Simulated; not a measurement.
**MnNb3 (AuCu3 type): response to moved atoms and strain**

Aim: move atoms of MnNb3 (AuCu3 type) or strain its cell, and read the forces, the stress and the rise in energy. The start comes from a prototype table, not from a measured structure.

Program: an electronic-structure code. Level of theory: DFT PBEsol, scalar-relativistic, plane waves, PAW. These are calculated values, not measurements.

### Step 1. Starting point

Symmetry: Pm-3m, No. 221, cubic system. The conventional cell has a = 4.051 Å, b = 4.051 Å, c = 4.051 Å, α = 90.00°, β = 90.00°, γ = 90.00°. Mn (site symmetry m-3m) is surrounded by 12 Nb at 2.86 Å. Nb (site symmetry 4/mmm) has 4 Mn at 2.86 Å and 8 Nb at 2.86 Å as nearest neighbours.

As a file:

```
Mn Nb
1.0
     4.05099    0.00000    0.00000
     0.00000    4.05099    0.00000
     0.00000    0.00000    4.05099
Mn Nb
1 3
Direct
  0.00000 0.00000 0.00000
  0.00000 0.50000 0.50000
  0.50000 0.50000 0.00000
  0.50000 0.00000 0.50000
```

This cell comes from an earlier session at PBEsol: 16.620 Å³/atom at -0.06 GPa, on a 8×8×8 mesh.

The changes: atom 2 (Nb) moved 0.2 Å along x; strain e6 = -0.02, atoms carried along.

### Step 2. Atom 2 (Nb) moved 0.2 Å along x

The input, input.yaml:

```yaml
crystal:
  lattice:
    - [4.0509940367, 0.0, 0.0]
    - [0.0, 4.0509940367, 0.0]
    - [0.0, 0.0, 4.0509940367]
  atoms:
    - { symbol: Mn, position: [0.0, 0.0, 0.0], spin: 3.2 }
    - { symbol: Nb, position: [0.0493705985, 0.5, 0.5] }
    - { symbol: Nb, position: [0.5, 0.5, 0.0] }
    - { symbol: Nb, position: [0.5, 0.0, 0.5] }
basis:
  ecutwfc: 420
  ecutrho_ratio: 4
kpoints:
  mp_grid: { grid: [8, 8, 8] }
hamiltonian:
  xc: pbesol
scf:
  occupations: { method: gaussian, width: 0.05 }
  lower_state_search: "off"
output:
  forces: true
  stress: true
  eigenvalues: true
  populations: true
magnetization:
  spin_polarized: true
checkpoint:
  read: start.run
  write: ck
  compress: false
  write_wavefunctions: false
  write_every: 100000
```

start.run holds the converged state of the cell before the atoms were moved.

The run is started by

```sh
$ dft run input.yaml --threads 4 --pin off --max-ram 4096MiB --backend cpu --events-out ev --progress --plain --runs-dir out
```

Output (excerpt; [...] marks lines left out):

```text
Warning: checkpoint.read: the run can stay near the saved state's solution: 1 site(s) moved relative to the saved geometry (max |Δs| = 4.937e-2 fractional); the SCF starts from the saved state under `checkpoint.density_extrapolation: transplant`, in force with no word given. A run without [...]
Warning: RAYON_NUM_THREADS=4 ignored (pool sized by the plan → 4); use --threads N
[...]
Pseudopotentials: kind: paw
Pseudopotential: Mn, paw, valence charge 15, recommended cutoff 420 eV (normal), Mn.paw
Pseudopotential: Nb, paw, valence charge 13, recommended cutoff 420 eV (normal), Nb.paw
Functional definition: PBEsol
[...]
Crystal: 4 atoms, lattice volume = 66.479 Å³
Basis set: ecut = 420 eV, 1309 PW (Γ), exchange–correlation on 60×60×60 points (8 copies of the dense FFT grid, shifted against one another)
Bands: 35, of which v1, the nominal top of the filled ones, is band 27 counted from 1 (26 counted from 0)
Symmetry: 8 space group operations
Space group: P4mm (ITA 99), of the structure as read, at distance tolerance 4.1e-5 Å
Magnetic group: BNS 99.163 (UNI 823), of the structure as read, at distance tolerance 4.1e-5 Å
k-points: 75 of 512 (time reversal used)
[...]
Starting moments: Σ|m| = 3.2 μB on 1 of 4 sites; this step starts from the density that it was given
[...]
SCF iter   1: F=—  HF=-17353.692618 eV  |F-HF|=—  |Δ(HF+E_count)|=         —  Δρ=8.33e-3 (↑8.33e-3 ↓7.87e-3)  dr2=1.39e-1  dr2_m=2.50e-3  M=2.867 μB ∫|m|=3.319 μB  β_m=0.30  ethr=2.52e-4  ⟨swp⟩=1.0  Hψ=23129  notcnv=0
[...]
spin=Collinear: Kerker preconditioning applied to the charge; magnetization (m = ρ↑ − ρ↓) channel mixes plain (no charge-response kernel on spin).
[...]
SCF iter  11: F=-17353.665253 eV  HF=-17353.665253 eV  |F-HF|=1.61e-9  |Δ(HF+E_count)|=   3.27e-8  Δρ=1.94e-6 (↑9.32e-7 ↓1.94e-6)  dr2=2.50e-9  dr2_m=1.04e-9  M=2.930 μB ∫|m|=3.339 μB  ethr=1.85e-10  ⟨swp⟩=2.0  Hψ=15540  notcnv=0
[...]
SCF converged after 11 iterations
Magnetization: 2.9302 μB (28.4651 up, 25.5349 down)
Absolute magnetization: 3.3428 μB (∫|ρ↑−ρ↓|, with the PAW one-centre terms)
Spin contamination: 0.4543 ħ² per cell (⟨S²⟩ above its minimum at these occupations)
Per-site moments (μB) at R_I (Å): [(2.9606166843891493, 1.1816002084824448), (-0.00981086122667079, 1.124777716619977), (-0.041976909763335776, 1.124777716619977), (-0.04197690976333688, 1.124777716619977)]
Free energy (F): -17353.665253 eV
[...]
E sigma→0 (E₀):  -17353.661683 eV
Entropy (-TS):   -0.007140 eV (-1.785 meV/atom)
Fermi energy:    17.827512 eV
[...]
--- Forces (eV/Å), atoms counted from 1 ---
  atom   1  Mn    -0.17976371     0.00000000     0.00000000
  atom   2  Nb    -1.89467969     0.00000000     0.00000000
  atom   3  Nb     1.03721954    -0.00000000     0.00000000
  atom   4  Nb     1.03721954    -0.00000000     0.00000000
[...]
--- Stress (GPa, compression-positive) ---
        0.827157      -0.000000       0.000000
       -0.000000       1.860579       0.000000
        0.000000       0.000000       1.860579
  P = ⅓ Tr σ = 1.5161 GPa (15.161 kbar)
--- Band table (eV; the first three rows and the last of 150) ---
[...]
--- Löwdin populations: 4 sites ---
  site symbol       q [e]    m [muB]
     0     Mn     14.3826     3.0899
     1     Nb     13.0946    -0.0323
     2     Nb     13.1047    -0.0783
     3     Nb     13.1047    -0.0783
  spilling = 0.005801 (of n_electrons = 54.000000)
```

Wall time 15 s (4 threads of an Arm CPU, shared host); peak memory 0.54 GiB.

In short: volume 16.620 Å³/atom, pressure 1.52 GPa, no gap, moments in the atoms' spheres Mn 2.96 μB.

Forces on the atoms, as numbers:

```csv
atom,x (eV/Å),y (eV/Å),z (eV/Å)
Mn1,-0.180,0.000,0.000
Nb2,-1.895,0.000,0.000
Nb3,1.037,0.000,0.000
Nb4,1.037,0.000,0.000
```

### Step 3. Strain e6 = -0.02, atoms carried along

The input, input.yaml:

```yaml
crystal:
  lattice:
    - [4.0509940367, -0.0405099404, 0.0]
    - [-0.0405099404, 4.0509940367, 0.0]
    - [0.0, 0.0, 4.0509940367]
  atoms:
    - { symbol: Mn, position: [0.0, 0.0, 0.0], spin: 3.2 }
    - { symbol: Nb, position: [0.0, 0.5, 0.5] }
    - { symbol: Nb, position: [0.5, 0.5, 0.0] }
    - { symbol: Nb, position: [0.5, 0.0, 0.5] }
basis:
  ecutwfc: 420
  ecutrho_ratio: 4
kpoints:
  mp_grid: { grid: [8, 8, 8] }
hamiltonian:
  xc: pbesol
scf:
  occupations: { method: gaussian, width: 0.05 }
output:
  forces: true
  stress: true
  eigenvalues: true
  populations: true
magnetization:
  spin_polarized: true
```

The run is started by

```sh
$ dft run input.yaml --threads 4 --pin off --max-ram 4096MiB --backend cpu --events-out ev --progress --plain --runs-dir out
```

Output:

```text
Warning: RAYON_NUM_THREADS=4 ignored (pool sized by the plan → 4); use --threads N
Engine: dft, aarch64-unknown-linux-gnu
[... 4 set-up lines as earlier in the session ...]
  exchange = pbesol_x
  correlation = pbesol_c
Crystal: 4 atoms, lattice volume = 66.472 Å³
Basis set: ecut = 420 eV, 1325 PW (Γ), exchange–correlation on 60×60×60 points (8 copies of the dense FFT grid, shifted against one another)
Bands: 35, of which v1, the nominal top of the filled ones, is band 27 counted from 1 (26 counted from 0)
[... 1 set-up line as earlier in the session ...]
Space group: Cmmm (ITA 65), of the structure as read, at distance tolerance 4.1e-5 Å
Magnetic group: BNS 65.481 (UNI 579), of the structure as read, at distance tolerance 4.1e-5 Å
k-points: 105 of 512
Non-local potential: Mn, projectors of the file, l = 0: 3, l = 1: 2, l = 2: 3, l = 3: 1
Non-local potential: Nb, projectors of the file, l = 0: 3, l = 1: 2, l = 2: 2, l = 3: 1
PAW form: soft (Blöchl's): semilocal exchange-correlation on the pseudo side does not see the compensation charge
PAW frozen core: Mn, regenerated for the run's functional, and the local potential with it (the file was generated under x = pbe(κ = 0.804, μ = 0.2195149727645171), c = pbe(β = 0.06672455060314922))
PAW frozen core: Nb, regenerated for the run's functional, and the local potential with it (the file was generated under x = pbe(κ = 0.804, μ = 0.2195149727645171), c = pbe(β = 0.06672455060314922))
PAW one-centre angular grid: Mn, 590 points (default); XC on 64 Gauss nodes
PAW one-centre angular grid: Nb, 590 points (default); XC on 64 Gauss nodes
Initial density: superposition of atomic densities (chi_scale 0.1, normalization cell)
Starting moments: Σ|m| = 3.2 μB on 1 of 4 sites
Initial wavefunctions: pseudopotential atomic-orbital guess
Functional: x = pbesol(κ = 0.804, μ = 0.12345679012345678), c = pbesol(β = 0.046)
SCF iter   1: F=—  HF=-17355.530143 eV  |F-HF|=—  |Δ(HF+E_count)|=         —  Δρ=5.73e-2 (↑5.73e-2 ↓4.68e-2)  dr2=6.06e0  dr2_m=5.59e-1  M=2.209 μB ∫|m|=2.733 μB  β_m=0.30  ethr=3.10e-3  ⟨swp⟩=5.1  Hψ=23824  notcnv=0
Mixer restart at iter 1: flushing history
preconditioner: auto → Kerker (q_TF=auto, 2.635 Å⁻¹)  [metal: Δε(μ)=0.008 eV  Ē_g=4.313 eV  σ=0.050 eV  W_gap=0.09  n_scr=18 (ndim 8)  ℏωp=21.4 eV  f_vac=0.000  D(μ)=4.63/eV (n_scr^D=56)]
spin=Collinear: Kerker preconditioning applied to the charge; magnetization (m = ρ↑ − ρ↓) channel mixes plain (no charge-response kernel on spin).
SCF iter   2: F=—  HF=-17354.483224 eV  |F-HF|=—  |Δ(HF+E_count)|=    1.05e0  Δρ=3.33e-2 (↑3.33e-2 ↓3.27e-2)  dr2=3.50e0  dr2_m=7.98e-2  M=2.419 μB ∫|m|=2.953 μB  β_m=0.55  ethr=3.10e-3  ⟨swp⟩=2.7  Hψ=12447  notcnv=0  defer=486
SCF iter   3: F=—  HF=-17353.929915 eV  |F-HF|=—  |Δ(HF+E_count)|=   5.53e-1  Δρ=1.61e-2 (↑1.61e-2 ↓8.60e-3)  dr2=2.36e-1  dr2_m=2.10e-2  M=2.456 μB ∫|m|=3.018 μB  β_m=0.53  ethr=3.10e-3  ⟨swp⟩=3.0  Hψ=13596  notcnv=0  defer=486
SCF iter   4: F=—  HF=-17353.838511 eV  |F-HF|=—  |Δ(HF+E_count)|=   9.14e-2  Δρ=5.74e-3 (↑5.74e-3 ↓3.72e-3)  dr2=3.13e-2  dr2_m=6.97e-3  M=2.580 μB ∫|m|=3.132 μB  β_m=0.66  ethr=4.38e-4  ⟨swp⟩=2.3  Hψ=15197  notcnv=0  defer=451
SCF iter   5: F=—  HF=-17353.836971 eV  |F-HF|=—  |Δ(HF+E_count)|=   1.54e-3  Δρ=4.76e-3 (↑1.54e-3 ↓4.76e-3)  dr2=8.88e-3  dr2_m=5.33e-3  M=2.632 μB ∫|m|=3.164 μB  β_m=0.55  ethr=5.80e-5  ⟨swp⟩=2.1  Hψ=10219  notcnv=0  defer=451
SCF iter   6: F=—  HF=-17353.841502 eV  |F-HF|=—  |Δ(HF+E_count)|=   4.53e-3  Δρ=4.17e-3 (↑2.36e-3 ↓4.17e-3)  dr2=3.83e-3  dr2_m=6.31e-3  M=2.672 μB ∫|m|=3.192 μB  β_m=0.64  ethr=1.64e-5  ⟨swp⟩=2.0  Hψ=9716  notcnv=0  defer=451
SCF iter   7: F=—  HF=-17353.844244 eV  |F-HF|=—  |Δ(HF+E_count)|=   2.74e-3  Δρ=7.35e-4 (↑7.35e-4 ↓5.75e-4)  dr2=1.61e-4  dr2_m=2.16e-4  M=2.778 μB ∫|m|=3.264 μB  β_m=0.81  ethr=7.10e-6  ⟨swp⟩=1.8  Hψ=9339  notcnv=0  defer=451
SCF iter   8: F=—  HF=-17353.844236 eV  |F-HF|=—  |Δ(HF+E_count)|=   7.66e-6  Δρ=1.90e-4 (↑1.90e-4 ↓1.84e-4)  dr2=7.17e-5  dr2_m=1.33e-5  M=2.797 μB ∫|m|=3.275 μB  β_m=0.77  ethr=2.99e-7  ⟨swp⟩=2.0  Hψ=11225  notcnv=0  defer=448
SCF iter   9: F=—  HF=-17353.844231 eV  |F-HF|=—  |Δ(HF+E_count)|=   4.60e-6  Δρ=1.11e-4 (↑1.11e-4 ↓1.11e-4)  dr2=3.91e-6  dr2_m=6.66e-6  M=2.794 μB ∫|m|=3.273 μB  β_m=0.88  ethr=1.33e-7  ⟨swp⟩=2.0  Hψ=9046  notcnv=0  defer=448
SCF iter  10: F=—  HF=-17353.844233 eV  |F-HF|=—  |Δ(HF+E_count)|=   1.85e-6  Δρ=1.74e-5 (↑1.15e-5 ↓1.74e-5)  dr2=1.87e-7  dr2_m=8.71e-8  M=2.791 μB ∫|m|=3.270 μB  β_m=0.94  ethr=7.23e-9  ⟨swp⟩=2.1  Hψ=9851  notcnv=0  defer=448
SCF iter  11: F=—  HF=-17353.844233 eV  |F-HF|=—  |Δ(HF+E_count)|=   2.28e-8  Δρ=7.13e-6 (↑7.13e-6 ↓4.12e-6)  dr2=6.36e-8  dr2_m=5.69e-9  M=2.792 μB ∫|m|=3.270 μB  β_m=0.97  ethr=3.46e-10  ⟨swp⟩=2.1  Hψ=9908  notcnv=0  defer=448
SCF iter  12: F=-17353.844233 eV  HF=-17353.844233 eV  |F-HF|=2.47e-8  |Δ(HF+E_count)|=   1.43e-9  Δρ=3.02e-6 (↑3.02e-6 ↓2.94e-6)  dr2=2.72e-8  dr2_m=5.30e-10  M=2.792 μB ∫|m|=3.270 μB  ethr=1.18e-10  ⟨swp⟩=7.0  Hψ=27101  notcnv=0
SCF 1 converged in 12 iterations: F = -17353.844233 eV  dr2 = 2.72e-8
SCF converged after 12 iterations
Magnetization: 2.7916 μB (28.3958 up, 25.6042 down)
Absolute magnetization: 3.2702 μB (∫|ρ↑−ρ↓|, with the PAW one-centre terms)
Spin contamination: 0.4817 ħ² per cell (⟨S²⟩ above its minimum at these occupations)
Per-site moments (μB) at R_I (Å): [(2.8931930799475643, 1.1697842063879949), (-0.048726434849889914, 1.1697842063879946), (-0.05351709905745939, 1.1697842063879949), (-0.04872643484989009, 1.1697842063879946)]
Free energy (F): -17353.844233 eV
Harris-Foulkes:  -17353.844233 eV  (|F-HF|=2.47e-8)
Internal energy: -17353.835384 eV  (E = F + TS)
E sigma→0 (E₀):  -17353.839809 eV
Entropy (-TS):   -0.008849 eV (-2.212 meV/atom)
Fermi energy:    17.811763 eV
--- Per-component energies (eV) ---
  E_band       = -402.188173
  E_kinetic    = 1490.565567
  E_local      = -3988.035059  (includes V_loc(G=0)·N_el)
  E_nonlocal   = 608.882754
  E_hartree    = 1446.797246
  E_xc         = -636.911441
  E_vxc        = -783.379398  (∫ρ·V_xc dr)
  E_paw        = -10323.517670  (= ΣΔE_a)
  E_vpaw       = -623.823923  (= ΣTr[D̂ρ^β])
  E_aug_tail   = 0.000012  (compensation charges beyond the density's cutoff)
  E_ewald      = -5952.352569
  E_core_change = 0.735777  (= ΣΔE_core)
  E_smearing   = -0.008849  (= −TS)
  E_closure    = 0.000000  (closes the sum)
  Σ components = -17353.844233   (vs F -17353.844233, Δ=0.00e0)
--- Forces (eV/Å), atoms counted from 1 ---
  atom   1  Mn    -0.00000000     0.00000000     0.00000000
  atom   2  Nb    -0.00000000    -0.00000000     0.00000000
  atom   3  Nb    -0.00000000    -0.00000000    -0.00000000
  atom   4  Nb     0.00000000    -0.00000000    -0.00000000
  max |Σ_I F_I| component: 9.47e-29 eV/Å
--- Stress (GPa, compression-positive) ---
       -0.118019       0.071347      -0.000000
        0.071347      -0.118019      -0.000000
       -0.000000      -0.000000      -0.093536
  P = ⅓ Tr σ = -0.1099 GPa (-1.099 kbar)
--- Band table (eV; the first three rows and the last of 210) ---
  k-point 0 ↑: bands = ["-62.3806", "-36.6831", "-36.3688", "-36.3675", "-31.2488", "-31.2395", "-31.2278", "-13.2769", "-13.2396", "-13.2045", "-12.5232", "-12.4932", "-12.4661", "-12.1278", "-12.1036", "-12.0750", "11.0954", "12.9668", "13.5949", "13.5968", "14.1097", "14.1141", "14.1194", "16.7177", "16.8194", "16.9329", "18.0806", "18.0867", "20.7462", "20.8306", "20.9110", "21.1425", "21.1439", "21.1470", "21.9835"]
  k-point 1 ↑: bands = ["-62.3806", "-36.6727", "-36.3796", "-36.3673", "-31.2488", "-31.2393", "-31.2278", "-13.2541", "-13.2031", "-13.1804", "-12.5304", "-12.4980", "-12.4777", "-12.1544", "-12.1477", "-12.0916", "11.2963", "13.1336", "13.6833", "13.7409", "14.1979", "14.2386", "14.2480", "16.7106", "16.7897", "16.9945", "17.8876", "18.1338", "19.7516", "19.8675", "20.6526", "20.7608", "21.6745", "21.7466", "21.7815"]
  k-point 2 ↑: bands = ["-62.3806", "-36.6439", "-36.4094", "-36.3669", "-31.2487", "-31.2387", "-31.2277", "-13.1929", "-13.1148", "-13.0966", "-12.5535", "-12.5144", "-12.5096", "-12.2950", "-12.1959", "-12.1303", "11.8651", "13.5717", "13.9165", "14.1173", "14.4401", "14.6116", "14.6193", "16.4032", "16.9269", "17.0953", "17.3294", "18.2903", "18.7341", "18.8608", "19.7301", "20.5702", "20.7809", "21.2824", "21.3811"]
  k-point 104 ↓: bands = ["-59.3692", "-36.5119", "-36.5039", "-36.4885", "-28.2859", "-28.2844", "-28.2829", "-13.6898", "-13.1771", "-13.1652", "-13.1562", "-12.1962", "-12.1765", "-12.1539", "-12.1538", "-12.1244", "13.2266", "14.2189", "14.2281", "14.2408", "17.6200", "17.7008", "17.7506", "17.8399", "17.8497", "17.9858", "18.1260", "18.1498", "18.8838", "18.9637", "19.0644", "19.8761", "21.3256", "21.3728", "21.4563"]
--- Löwdin populations: 4 sites ---
  site symbol       q [e]    m [muB]
     0     Mn     14.3849     3.0307
     1     Nb     13.0979    -0.0840
     2     Nb     13.0960    -0.0920
     3     Nb     13.0979    -0.0840
  spilling = 0.005987 (of n_electrons = 54.000000)
```

Wall time 14 s (4 threads of an Arm CPU, shared host); peak memory 0.64 GiB.

This gives: volume 16.618 Å³/atom, pressure -0.11 GPa, no gap, moments in the atoms' spheres Mn 2.89; Nb -0.05 μB.

### Step 4. Results

| change | change of free energy (meV/atom) | largest force (eV/Å) | largest change of stress (GPa) |
| --- | --- | --- | --- |
| atom 2 (Nb) moved 0.2 Å along x | 44.81 | 1.895 | 1.92 |
| strain e6 = -0.02, atoms carried along | 0.07 | 0.000 | 0.07 |

Moving atom 2 by 0.20 Å meets a restoring force of 1.895 eV/Å along the move, a force constant of about 9.5 eV/Å². The strain e6 = -0.02 changes that stress component by +0.07 GPa (compression positive), a ratio of 4 GPa; that is a secant over a finite strain with the atoms carried along, not the elastic constant. No change lowers the energy by more than 0.5 meV/atom; other distortions weren't tried.
